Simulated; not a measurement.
**RuRh: energies, forces and stress near the listed structure**

How do energy, forces, pressure and gap of RuRh change under random distortions, further strains and shifts, swapped elements, distortions that keep the symmetry? Each case is one self-consistent run.

Computed with an electronic-structure code (DFT PBEsol, scalar-relativistic, plane waves, PAW, unless a step's input says otherwise).

## (1) The system as given

The structure is hexagonal, space group P-6m2 (No. 187). The conventional cell has a = 2.709 Å, b = 2.709 Å, c = 4.298 Å, α = 90.00°, β = 90.00°, γ = 120.00°. Around Ru (site symmetry -6m2) lie 6 Rh at 2.66 Å and 6 Ru at 2.71 Å. Around Rh (site symmetry -6m2) lie 6 Ru at 2.66 Å and 6 Rh at 2.71 Å.

Structure file:

```cif
data_structure
_symmetry_space_group_name_H-M 'P-6m2'
_symmetry_Int_Tables_number 187
_cell_length_a 2.7094
_cell_length_b 2.7094
_cell_length_c 4.2984
_cell_angle_alpha 90.000
_cell_angle_beta 90.000
_cell_angle_gamma 120.000
_cell_volume 27.33
loop_
_atom_site_label
_atom_site_type_symbol
_atom_site_symmetry_multiplicity
_atom_site_Wyckoff_symbol
_atom_site_fract_x
_atom_site_fract_y
_atom_site_fract_z
_atom_site_occupancy
Ru1 Ru 1 b 0.00000 0.00000 0.50000 1
Rh1 Rh 1 e 0.66667 0.33333 0.00000 1
```

The structure comes from the Materials Project (structure only).

## (2) A change within a subgroup

The change: strain xx, yy, zz, yz, xz, xy = +1.8, -2.2, +8.6, -1.8, +6.0, +1.4 %; atoms moved by 0.25 Å root mean square, at most 0.25 Å.

Contents of input.yaml:

```yaml
crystal:
  lattice:
    - [2.7568839723, 0.0370647975, 0.1625649013]
    - [-1.34634293, 2.2755880873, -0.1244096914]
    - [0.257902086, -0.0790040057, 4.6685435608]
  atoms:
    - { symbol: Ru, position: [-0.0326360829, -0.0207976208, 0.5552930774] }
    - { symbol: Rh, position: [0.6993027529, 0.3541309508, -0.0552930774] }
basis:
  ecutwfc: 420
kpoints:
  mp_grid: { grid: [16, 16, 8] }
hamiltonian:
  xc: pbesol
scf:
  occupations: { method: gaussian, width: 0.1 }
output:
  forces: true
  stress: true
  eigenvalues: true
```

Started as:

```sh
> dft run input.yaml --threads 1 --pin off --max-ram 1331MiB --backend cpu --events-out ev --progress --plain --runs-dir out
```

The log of the run (excerpt; [...] marks lines left out):

```text
Warning: RAYON_NUM_THREADS=1 ignored (pool sized by the plan → 1); use --threads N
[...]
Pseudopotentials: kind: paw
Pseudopotential: Ru, paw, valence charge 16, recommended cutoff 420 eV (normal), Ru.paw
Pseudopotential: Rh, paw, valence charge 17, recommended cutoff 420 eV (normal), Rh.paw
Functional definition: PBEsol
[...]
Crystal: 2 atoms, lattice volume = 29.415 Å³
Basis set: ecut = 420 eV, 585 PW (Γ), exchange–correlation on 40×36×64 points (8 copies of the dense FFT grid, shifted against one another)
Bands: 21, of which v1, the nominal top of the filled ones, is band 17 counted from 1 (16 counted from 0)
Symmetry: 1 space group operations
Space group: P1 (ITA 1), of the structure as read, at distance tolerance 3.1e-5 Å
k-points: 1028 of 2048 (time reversal used)
[...]
SCF iter   1: F=—  HF=-12153.614616 eV  |F-HF|=—  |Δ(HF+E_count)|=         —  Δρ=1.53e-2  dr2=5.19e-2  ethr=1.77e-3  ⟨swp⟩=5.7  Hψ=93244  notcnv=0
[...]
SCF iter   7: F=-12153.603777 eV  HF=-12153.603777 eV  |F-HF|=1.62e-8  |Δ(HF+E_count)|=   3.44e-8  Δρ=1.09e-5  dr2=2.81e-8  ethr=3.03e-10  ⟨swp⟩=5.2  Hψ=81700  notcnv=0
[...]
SCF converged after 7 iterations
Free energy (F): -12153.603777 eV
[...]
E sigma→0 (E₀):  -12153.597888 eV
Entropy (-TS):   -0.011780 eV (-5.890 meV/atom)
Fermi energy:    21.058283 eV
[...]
--- Forces (eV/Å), atoms counted from 1 ---
  atom   1  Ru     2.47447514    -0.21925212    -6.00978267
  atom   2  Rh    -2.47448837     0.21925169     6.00977523
[...]
--- Stress (GPa, compression-positive) ---
        4.309986     -15.163213     -21.730785
      -15.163215      12.605843       0.685160
      -21.730794       0.685156      26.930523
  P = ⅓ Tr σ = 14.6155 GPa (146.155 kbar)
--- Band table (eV; the first three rows and the last of 1028) ---
  k-point 0: bands = ["-57.9929", "-52.0599", "-26.1924", "-25.6321", "-25.5128", "-22.0691", "-21.6462", "-21.6143", "13.2715", "14.2799", "16.8198", "17.4115", "17.6524", "17.9359", "18.6605", "19.7305", "20.5600", "21.2285", "22.2324", "22.6323", "26.6547"]
[...]
```

Wall time 44 s (1 thread of an x86-64 CPU, shared host); peak memory 0.94 GiB.

Sizes of the forces (eV/Å): Ru1 6.50, Rh2 6.50.

## (3) A distortion of lower symmetry

Against the listed cell: strain xx, yy, zz, yz, xz, xy = +1.4, +2.0, +3.8, -1.2, +2.0, +0.5 %; atoms moved by 0.10 Å root mean square, at most 0.10 Å.

Contents of input.yaml:

```yaml
crystal:
  lattice:
    - [2.7479429027, 0.0138722049, 0.0541883004]
    - [-1.3619577695, 2.3867196149, -0.0541953271]
    - [0.085967362, -0.0496461516, 4.4619639899]
  atoms:
    - { symbol: Ru, position: [-0.0212541826, 0.0212541826, 0.4983317606] }
    - { symbol: Rh, position: [0.6879208526, 0.3120791474, 0.0016682394] }
basis:
  ecutwfc: 420
kpoints:
  mp_grid: { grid: [16, 16, 8] }
hamiltonian:
  xc: pbesol
scf:
  occupations: { method: gaussian, width: 0.1 }
output:
  forces: true
  stress: true
  eigenvalues: true
```

Started as:

```sh
> dft run input.yaml --threads 1 --pin off --max-ram 1331MiB --backend cpu --events-out ev --progress --plain --runs-dir out
```

The log of the run (excerpt; [...] marks lines left out):

```text
Warning: 1 symmetry operations that the atoms keep within the bar at which the run's group was sought (crystal.symmetry.tolerance 1.0e-5, or twice it) were not taken beside the 1 unitary ones that the detection took (of a slab, those that keep its plane). If the more symmetric cell is [...]
Warning: RAYON_NUM_THREADS=1 ignored (pool sized by the plan → 1); use --threads N
[...]
[... 4 set-up lines as earlier in the session ...]
[...]
Crystal: 2 atoms, lattice volume = 29.333 Å³
Basis set: ecut = 420 eV, 571 PW (Γ), exchange–correlation on 40×40×60 points (8 copies of the dense FFT grid, shifted against one another)
Bands: 21, of which v1, the nominal top of the filled ones, is band 17 counted from 1 (16 counted from 0)
[... 2 set-up lines as earlier in the session ...]
k-points: 1028 of 2048 (time reversal used)
[...]
SCF iter   1: F=—  HF=-12154.899562 eV  |F-HF|=—  |Δ(HF+E_count)|=         —  Δρ=1.28e-2  dr2=3.31e-2  ethr=1.77e-3  ⟨swp⟩=4.7  Hψ=82665  notcnv=0
[...]
SCF iter   6: F=-12154.892561 eV  HF=-12154.892561 eV  |F-HF|=3.85e-8  |Δ(HF+E_count)|=   7.89e-7  Δρ=2.02e-5  dr2=7.40e-8  ethr=3.03e-10  ⟨swp⟩=3.8  Hψ=92528  notcnv=0
[...]
SCF converged after 6 iterations
Free energy (F): -12154.892561 eV
[...]
E sigma→0 (E₀):  -12154.886037 eV
Entropy (-TS):   -0.013048 eV (-6.524 meV/atom)
Fermi energy:    20.975922 eV
[...]
--- Forces (eV/Å), atoms counted from 1 ---
  atom   1  Ru     0.70379249    -0.40631887    -0.17358236
  atom   2  Rh    -0.70378859     0.40631670     0.17363038
[...]
--- Stress (GPa, compression-positive) ---
      -18.957072      -2.544918      -4.122218
       -2.544918     -21.894997       2.380153
       -4.122220       2.380154     -22.852387
  P = ⅓ Tr σ = -21.2348 GPa (-212.348 kbar)
--- Band table (eV; the first three rows and the last of 1028) ---
  k-point 0: bands = ["-57.8001", "-51.9545", "-25.7944", "-25.4564", "-25.4032", "-21.9557", "-21.5988", "-21.5614", "13.2483", "15.2149", "17.9967", "18.2145", "18.3440", "18.8265", "18.9617", "19.4175", "19.7866", "21.0747", "21.7030", "21.8842", "29.4330"]
[...]
```

It took 39 s on 1 thread of an x86-64 CPU, shared host; peak memory 0.95 GiB.

## (4) A change within the space group

Against the listed cell: strain xx, yy, zz, yz, xz, xy = +0.5, +0.5, -5.5, +0.0, +0.0, +0.0 %.

Contents of input.yaml:

```yaml
crystal:
  lattice:
    - [2.7241542388, 0.0, 0.0]
    - [-1.3620771195, 2.3591867747, 0.0]
    - [0.0, 0.0, 4.0638491365]
  atoms:
    - { symbol: Ru, position: [0.0, 0.0, 0.5] }
    - { symbol: Rh, position: [0.66666667, 0.33333333, 0.0] }
basis:
  ecutwfc: 420
kpoints:
  mp_grid: { grid: [18, 18, 10] }
hamiltonian:
  xc: pbesol
scf:
  occupations: { method: gaussian, width: 0.1 }
output:
  forces: true
  stress: true
  eigenvalues: true
```

Started as:

```sh
> dft run input.yaml --threads 1 --pin off --max-ram 1331MiB --backend cpu --events-out ev --progress --plain --runs-dir out
```

The log of the run (excerpt; [...] marks lines left out):

```text
Warning: RAYON_NUM_THREADS=1 ignored (pool sized by the plan → 1); use --threads N
[...]
[... 4 set-up lines as earlier in the session ...]
[...]
Crystal: 2 atoms, lattice volume = 26.117 Å³
Basis set: ecut = 420 eV, 523 PW (Γ), exchange–correlation on 40×40×60 points (8 copies of the dense FFT grid, shifted against one another)
Bands: 21, of which v1, the nominal top of the filled ones, is band 17 counted from 1 (16 counted from 0)
Symmetry: 12 space group operations
Space group: P-6m2 (ITA 187), of the structure as read, at distance tolerance 3.0e-5 Å
k-points: 222 of 3240 (time reversal used)
[...]
SCF iter   1: F=—  HF=-12155.089754 eV  |F-HF|=—  |Δ(HF+E_count)|=         —  Δρ=1.34e-2  dr2=3.13e-2  ethr=1.77e-3  ⟨swp⟩=4.6  Hψ=18086  notcnv=0
[...]
SCF iter   6: F=-12155.083094 eV  HF=-12155.083094 eV  |F-HF|=6.53e-9  |Δ(HF+E_count)|=   7.56e-9  Δρ=7.33e-6  dr2=8.71e-9  ethr=3.03e-10  ⟨swp⟩=5.2  Hψ=18256  notcnv=0
[...]
SCF converged after 6 iterations
Free energy (F): -12155.083094 eV
[...]
E sigma→0 (E₀):  -12155.078605 eV
Entropy (-TS):   -0.008979 eV (-4.489 meV/atom)
Fermi energy:    24.349177 eV
[...]
--- Forces (eV/Å), atoms counted from 1 ---
  atom   1  Ru    -0.00000000    -0.00000000     0.00000000
  atom   2  Rh     0.00000000     0.00000000    -0.00000000
[...]
--- Stress (GPa, compression-positive) ---
        2.161977       0.000000       0.000000
        0.000000       2.161977       0.000000
        0.000000       0.000000      30.231586
  P = ⅓ Tr σ = 11.5185 GPa (115.185 kbar)
--- Band table (eV; the first three rows and the last of 222) ---
  k-point 0: bands = ["-54.8276", "-48.8004", "-22.9791", "-22.4177", "-22.4177", "-18.8112", "-18.4039", "-18.4039", "15.7826", "17.4647", "20.9737", "20.9737", "21.7774", "21.7774", "21.8306", "22.0311", "22.0311", "24.9621", "24.9621", "25.9608", "35.1351"]
[...]
```

Run time: 7.5 s. Hardware: 1 thread of an x86-64 CPU, shared host; peak memory 0.51 GiB.

## (5) A change within a subgroup

Against the listed cell: strain xx, yy, zz, yz, xz, xy = +0.9, +0.9, -8.1, +0.0, +0.0, +0.0 %; atoms moved by 0.15 Å root mean square, at most 0.15 Å.

Contents of input.yaml:

```yaml
crystal:
  lattice:
    - [2.7325263312, 0.0, 0.0]
    - [-1.3662631657, 2.3664372194, 0.0]
    - [0.0, 0.0, 3.9481800509]
  atoms:
    - { symbol: Ru, position: [0.0, 0.0, 0.4651030353] }
    - { symbol: Rh, position: [0.66666667, 0.33333333, 0.0348969647] }
basis:
  ecutwfc: 420
kpoints:
  mp_grid: { grid: [18, 18, 10] }
hamiltonian:
  xc: pbesol
scf:
  occupations: { method: gaussian, width: 0.1 }
output:
  forces: true
  stress: true
  eigenvalues: true
  populations: true
```

Started as:

```sh
> dft run input.yaml --threads 1 --pin off --max-ram 1331MiB --backend cpu --events-out ev --progress --plain --runs-dir out
```

The log of the run (excerpt; [...] marks lines left out):

```text
Warning: RAYON_NUM_THREADS=1 ignored (pool sized by the plan → 1); use --threads N
[...]
[... 4 set-up lines as earlier in the session ...]
[...]
Crystal: 2 atoms, lattice volume = 25.530 Å³
Basis set: ecut = 420 eV, 487 PW (Γ), exchange–correlation on 40×40×54 points (8 copies of the dense FFT grid, shifted against one another)
Bands: 21, of which v1, the nominal top of the filled ones, is band 17 counted from 1 (16 counted from 0)
Symmetry: 6 space group operations
Space group: P3m1 (ITA 156), of the structure as read, at distance tolerance 2.9e-5 Å
k-points: 330 of 3240 (time reversal used)
[...]
SCF iter   1: F=—  HF=-12153.953029 eV  |F-HF|=—  |Δ(HF+E_count)|=         —  Δρ=1.64e-2  dr2=4.00e-2  ethr=1.77e-3  ⟨swp⟩=4.9  Hψ=28292  notcnv=0
[...]
SCF iter   7: F=-12153.943574 eV  HF=-12153.943574 eV  |F-HF|=6.66e-10  |Δ(HF+E_count)|=   1.12e-8  Δρ=3.80e-6  dr2=1.52e-9  ethr=7.98e-11  ⟨swp⟩=2.0  Hψ=23748  notcnv=0
[...]
SCF converged after 7 iterations
Free energy (F): -12153.943574 eV
[...]
E sigma→0 (E₀):  -12153.938151 eV
Entropy (-TS):   -0.010844 eV (-5.422 meV/atom)
Fermi energy:    25.081118 eV
[...]
--- Forces (eV/Å), atoms counted from 1 ---
  atom   1  Ru     0.00000000     0.00000000     7.34174057
  atom   2  Rh    -0.00000000    -0.00000000    -7.34175124
[...]
--- Stress (GPa, compression-positive) ---
       22.784611      -0.000000       0.000000
       -0.000000      22.784611       0.000000
        0.000000      -0.000000      84.510939
  P = ⅓ Tr σ = 43.3601 GPa (433.601 kbar)
--- Band table (eV; the first three rows and the last of 330) ---
[... band rows left out ...]
[...]
--- Löwdin populations: 2 sites ---
  site symbol       q [e]
     0     Ru     15.9579
     1     Rh     16.8450
  spilling = 0.005972 (of n_electrons = 33.000000)
```

It took 21 s on 1 thread of an x86-64 CPU, shared host; peak memory 0.54 GiB.

Site by site:

```
atom  Löwdin electrons
 Ru1             15.96
 Rh2             16.84
```

The Löwdin counts miss 0.20 of the 33 electrons, which the atomic orbitals do not span, so they are no charges.

## (6) One element swapped, cell strained: Rh → Mo, first probe

What differs from the listed cell: Mo takes all sites of Rh, and lengths are scaled by 1.025 as a first guess of the size; strain xx, yy, zz, yz, xz, xy = +1.1, +1.1, +1.1, +0.0, +0.0, +0.0 %.

Contents of input.yaml:

```yaml
crystal:
  lattice:
    - [2.8073657929, 0.0, 0.0]
    - [-1.4036828965, 2.4312500944, 0.0]
    - [0.0, 0.0, 4.4537627036]
  atoms:
    - { symbol: Ru, position: [0.0, 0.0, 0.5] }
    - { symbol: Mo, position: [0.66666667, 0.33333333, 0.0] }
basis:
  ecutwfc: 420
kpoints:
  mp_grid: { grid: [9, 9, 4] }
hamiltonian:
  xc: pbesol
scf:
  occupations: { method: gaussian, width: 0.1 }
output:
  forces: true
  stress: true
  eigenvalues: true
```

Started as:

```sh
> dft run input.yaml --threads 1 --pin off --max-ram 1331MiB --backend cpu --events-out ev --progress --plain --runs-dir out
```

The log of the run (excerpt; [...] marks lines left out):

```text
Warning: RAYON_NUM_THREADS=1 ignored (pool sized by the plan → 1); use --threads N
[...]
[... 2 set-up lines as earlier in the session ...]
Pseudopotential: Mo, paw, valence charge 14, recommended cutoff 420 eV (normal), Mo.paw
[... 1 set-up line as earlier in the session ...]
[...]
Crystal: 2 atoms, lattice volume = 30.399 Å³
Basis set: ecut = 420 eV, 603 PW (Γ), exchange–correlation on 40×40×60 points (8 copies of the dense FFT grid, shifted against one another)
Bands: 19, of which v1, the nominal top of the filled ones, is band 15 counted from 1 (14 counted from 0)
[... 1 set-up line as earlier in the session ...]
Space group: P-6m2 (ITA 187), of the structure as read, at distance tolerance 3.1e-5 Å
k-points: 36 of 324 (time reversal used)
[...]
SCF iter   1: F=—  HF=-10713.752181 eV  |F-HF|=—  |Δ(HF+E_count)|=         —  Δρ=1.10e-2  dr2=3.48e-2  ethr=1.77e-3  ⟨swp⟩=5.0  Hψ=2802  notcnv=0
[...]
SCF iter   6: F=-10713.749541 eV  HF=-10713.749541 eV  |F-HF|=2.65e-8  |Δ(HF+E_count)|=   7.97e-8  Δρ=1.51e-5  dr2=4.47e-8  ethr=3.33e-10  ⟨swp⟩=5.4  Hψ=3073  notcnv=0
[...]
SCF converged after 6 iterations
Free energy (F): -10713.749541 eV
[...]
E sigma→0 (E₀):  -10713.743849 eV
Entropy (-TS):   -0.011385 eV (-5.692 meV/atom)
Fermi energy:    20.756004 eV
[...]
--- Forces (eV/Å), atoms counted from 1 ---
  atom   1  Ru     0.00000000     0.00000000     0.00000000
  atom   2  Mo    -0.00000000    -0.00000000     0.00000000
[...]
--- Stress (GPa, compression-positive) ---
      -17.504180      -0.000000       0.000000
        0.000000     -17.504180       0.000000
        0.000000       0.000000     -14.687192
  P = ⅓ Tr σ = -16.5652 GPa (-165.652 kbar)
--- Band table (eV; the first three rows and the last of 36) ---
  k-point 0: bands = ["-51.7221", "-39.9658", "-21.7208", "-21.4712", "-21.4712", "-14.0719", "-13.4558", "-13.4558", "13.5883", "15.6001", "18.8924", "18.8924", "19.4536", "20.2372", "20.2372", "20.3757", "20.3757", "22.3368", "23.4920"]
[...]
```

Wall time 2.2 s (1 thread of an x86-64 CPU, shared host); peak memory 0.4 GiB.

## (7) Substitution of an element, cell strained: Rh → Mo

input.yaml: that of step 6 with these lines changed.

```diff
@@ -11,3 +11,3 @@
 kpoints:
-  mp_grid: { grid: [9, 9, 4] }
+  mp_grid: { grid: [18, 18, 10] }
 hamiltonian:
@@ -20 +20,2 @@
   eigenvalues: true
+  populations: true
```

Started as:

```sh
> dft run input.yaml --threads 1 --pin off --max-ram 1331MiB --backend cpu --events-out ev --progress --plain --runs-dir out
```

The log of the run (excerpt; [...] marks lines left out):

```text
Warning: RAYON_NUM_THREADS=1 ignored (pool sized by the plan → 1); use --threads N
[...]
[... 4 set-up lines as earlier in the session ...]
[...]
Crystal: 2 atoms, lattice volume = 30.399 Å³
Basis set: ecut = 420 eV, 603 PW (Γ), exchange–correlation on 40×40×60 points (8 copies of the dense FFT grid, shifted against one another)
Bands: 19, of which v1, the nominal top of the filled ones, is band 15 counted from 1 (14 counted from 0)
[... 2 set-up lines as earlier in the session ...]
k-points: 222 of 3240 (time reversal used)
[...]
SCF converged after 6 iterations
Free energy (F): -10713.745369 eV
[...]
E sigma→0 (E₀):  -10713.740798 eV
Entropy (-TS):   -0.009142 eV (-4.571 meV/atom)
Fermi energy:    20.660830 eV
[...]
--- Forces (eV/Å), atoms counted from 1 ---
  atom   1  Ru     0.00000000     0.00000000     0.00000000
  atom   2  Mo    -0.00000000     0.00000000     0.00000000
[...]
--- Stress (GPa, compression-positive) ---
      -16.929348      -0.000000       0.000000
        0.000000     -16.929348       0.000000
        0.000000       0.000000     -13.984019
  P = ⅓ Tr σ = -15.9476 GPa (-159.476 kbar)
--- Band table (eV; the first three rows and the last of 222) ---
  k-point 0: bands = ["-51.7250", "-40.0020", "-21.7314", "-21.4697", "-21.4697", "-14.1108", "-13.4863", "-13.4863", "13.5878", "15.5981", "18.8954", "18.8954", "19.4416", "20.2286", "20.2286", "20.3640", "20.3640", "22.3311", "23.4679"]
[...]
--- Löwdin populations: 2 sites ---
  site symbol       q [e]
     0     Ru     15.9431
     1     Mo     13.9062
  spilling = 0.005025 (of n_electrons = 30.000000)
```

It took 13 s on 1 thread of an x86-64 CPU, shared host; peak memory 0.51 GiB.

Site by site:

```
atom  Löwdin electrons
 Ru1             15.94
 Mo2             13.91
```

The Löwdin counts miss 0.15 of the 30 electrons, which the atomic orbitals do not span, so they are no charges.

## (8) A random distortion, cell strained

The change: strain xx, yy, zz, yz, xz, xy = -2.6, +0.6, +0.2, -0.9, -0.1, -1.1 %; atoms moved by 0.03 Å root mean square, at most 0.03 Å.

Contents of input.yaml:

```yaml
crystal:
  lattice:
    - [2.6384554417, -0.0303725424, -0.0023571911]
    - [-1.3455311142, 2.3750300441, -0.0205962028]
    - [-0.0037395802, -0.039888856, 4.3065349994]
  atoms:
    - { symbol: Ru, position: [0.0080216623, 0.0013168985, 0.5051624243] }
    - { symbol: Rh, position: [0.6586450077, 0.3320164315, -0.0051624243] }
basis:
  ecutwfc: 420
kpoints:
  mp_grid: { grid: [16, 16, 8] }
hamiltonian:
  xc: pbesol
scf:
  occupations: { method: gaussian, width: 0.1 }
output:
  forces: true
  stress: true
  eigenvalues: true
```

Started as:

```sh
> dft run input.yaml --threads 1 --pin off --max-ram 1331MiB --backend cpu --events-out ev --progress --plain --runs-dir out
```

The log of the run (excerpt; [...] marks lines left out):

```text
Warning: RAYON_NUM_THREADS=1 ignored (pool sized by the plan → 1); use --threads N
[...]
[... 4 set-up lines as earlier in the session ...]
[...]
Crystal: 2 atoms, lattice volume = 26.808 Å³
Basis set: ecut = 420 eV, 539 PW (Γ), exchange–correlation on 36×40×60 points (8 copies of the dense FFT grid, shifted against one another)
Bands: 21, of which v1, the nominal top of the filled ones, is band 17 counted from 1 (16 counted from 0)
[... 1 set-up line as earlier in the session ...]
Space group: P1 (ITA 1), of the structure as read, at distance tolerance 3.0e-5 Å
k-points: 1028 of 2048 (time reversal used)
[...]
SCF iter   1: F=—  HF=-12155.158591 eV  |F-HF|=—  |Δ(HF+E_count)|=         —  Δρ=1.35e-2  dr2=3.73e-2  ethr=1.77e-3  ⟨swp⟩=4.7  Hψ=82860  notcnv=0
[...]
SCF iter   7: F=-12155.151990 eV  HF=-12155.151990 eV  |F-HF|=8.75e-9  |Δ(HF+E_count)|=   6.12e-8  Δρ=6.65e-6  dr2=1.13e-8  ethr=3.03e-10  ⟨swp⟩=5.1  Hψ=79123  notcnv=0
[...]
SCF converged after 7 iterations
Free energy (F): -12155.151990 eV
[...]
E sigma→0 (E₀):  -12155.146018 eV
Entropy (-TS):   -0.011946 eV (-5.973 meV/atom)
Fermi energy:    23.527353 eV
[...]
--- Forces (eV/Å), atoms counted from 1 ---
  atom   1  Ru    -0.28793295    -0.11539776    -0.53111558
  atom   2  Rh     0.28793227     0.11539704     0.53109324
[...]
--- Stress (GPa, compression-positive) ---
        8.412352       4.480458       1.086075
        4.480458      -4.247559       2.383666
        1.086075       2.383666      -0.944646
  P = ⅓ Tr σ = 1.0734 GPa (10.734 kbar)
--- Band table (eV; the first three rows and the last of 1028) ---
  k-point 0: bands = ["-55.5307", "-49.5667", "-23.5632", "-23.1073", "-23.0864", "-19.5661", "-19.1220", "-19.0852", "15.1727", "16.9924", "20.0336", "20.4547", "20.6939", "20.8776", "21.5083", "21.6594", "21.7565", "24.0006", "24.2945", "24.3482", "32.9653"]
[...]
```

Run time: 46 s. Hardware: 1 thread of an x86-64 CPU, shared host; peak memory 0.9 GiB.

## (9) Summary of results

| step | case | energy (meV/atom) | pressure (GPa) | largest force (eV/Å) | gap on the mesh (eV) |
| --- | --- | --- | --- | --- | --- |
| 2 | a change within a subgroup | +0.0 | 14.6 | 6.50 | 0.00 |
| 3 | a distortion of lower symmetry | -644.1 | -21.2 | 0.83 | 0.00 |
| 4 | a change within the space group | -740.4* | 11.5 | 0.00 | 0.00 |
| 5 | a change within a subgroup | -170.1* | 43.4 | 7.34 | 0.00 |
| 7 | substitution of an element, cell strained: Rh → Mo | n/a | -15.9 | 0.00 | 0.00 |
| 8 | a random distortion, cell strained | -774.1 | 1.1 | 0.62 | 0.00 |

Energies are counted from step 2, with the smearing taken to zero; a star marks another k mesh, which can shift energies by itself, so starred rows don't rank against the others. Other atoms or functionals have another zero of energy (n/a). A gap of 0.00 means none on the mesh at this level.

Among the distorted cells of the listed formula and level the largest force, 7.34 eV/Å, comes in step 5, shared by 2 atoms. The distorted cells of the listed formula and level show no gap on the mesh.
